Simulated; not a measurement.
Working through an atomisation energy of CH5B2N, SMILES BC1BN1

Program: the DFT code, driven from Python.

Run as a notebook:

**Cell 1**
```python
from collections import Counter

import dft as az
```

**Cell 2**
```python
def total_energy(molecule, charge=0, unpaired=0):
    calc = molecule.calculation().basis(gaussian='def2-SVP').correlation('mp2')
    if charge:
        calc = calc.charge(charge)
    if unpaired:
        calc = calc.spin('collinear', total=unpaired)
    report = calc.run(threads=1).report
    if report['published_state_doubts']:
        print('  doubts:', report['published_state_doubts'])
    return report['free_energy_ev']

GEOMETRY = '''
B    -0.51640    1.29470   -0.01540
C     0.40510    0.09270    0.11430
B    -0.34210   -1.25690    0.37710
N     0.35700   -0.78420   -0.99330
H    -0.28920    2.20070   -0.79740
H    -1.40590    1.54230    0.78070
H     1.47580    0.21840    0.49260
H    -0.77440   -2.04300    1.09000
H     1.17860   -1.31100   -1.06570
'''
```

**Cell 3**
```python
system = az.Crystal.molecule()
for line in GEOMETRY.strip().splitlines():
    symbol, *xyz = line.split()
    system = system.atom(symbol, [float(v) for v in xyz])
```

**Cell 4**
```python
# Hund ground states
unpaired = {'B': 1, 'C': 2, 'N': 3, 'H': 1}
counts = Counter(site.symbol for site in system.cartesian_sites)
atom_energy = {s: total_energy(az.Crystal.molecule().atom(s, (0, 0, 0)), 0, unpaired[s]) for s in counts}
whole = total_energy(system, 0, 0)
for s, e in atom_energy.items():
    print(f'{s:2s} x{counts[s]}  {e:14.5f} eV')
print(f'CH5B2N: {whole:.5f} eV')
split = sum(counts[s] * e for s, e in atom_energy.items()) - whole
print(f'atomisation energy (no zero-point term): {96.485332 * split:.1f} kJ/mol, {split / sum(counts.values()):.3f} eV an atom')
```
Output:
```text
B  x2      -667.67019 eV
C  x1     -1025.74186 eV
N  x1     -1480.46595 eV
H  x5       -13.58606 eV
CH5B2N: -3941.13851 eV
atomisation energy (no zero-point term): 3054.7 kJ/mol, 3.518 eV an atom
```

3054.7 kJ/mol from the electronic energies, without the zero-point term.

Total energies depend on the basis set; only differences at equal settings carry meaning. The geometry is a force-field or estimated start, not a minimum of this method, and the basis set is short of its limit. All parts are taken at fixed geometry, without zero-point energy. In double-zeta sets correlated atomisation energies come out some 10 to 15 % low. Wall time of the script: 2.3 s on 1 thread of Arm Neoverse N1, on a shared host, peak memory 0.18 GiB.

(Lines on the test bed's own set-up are left out of the output.)
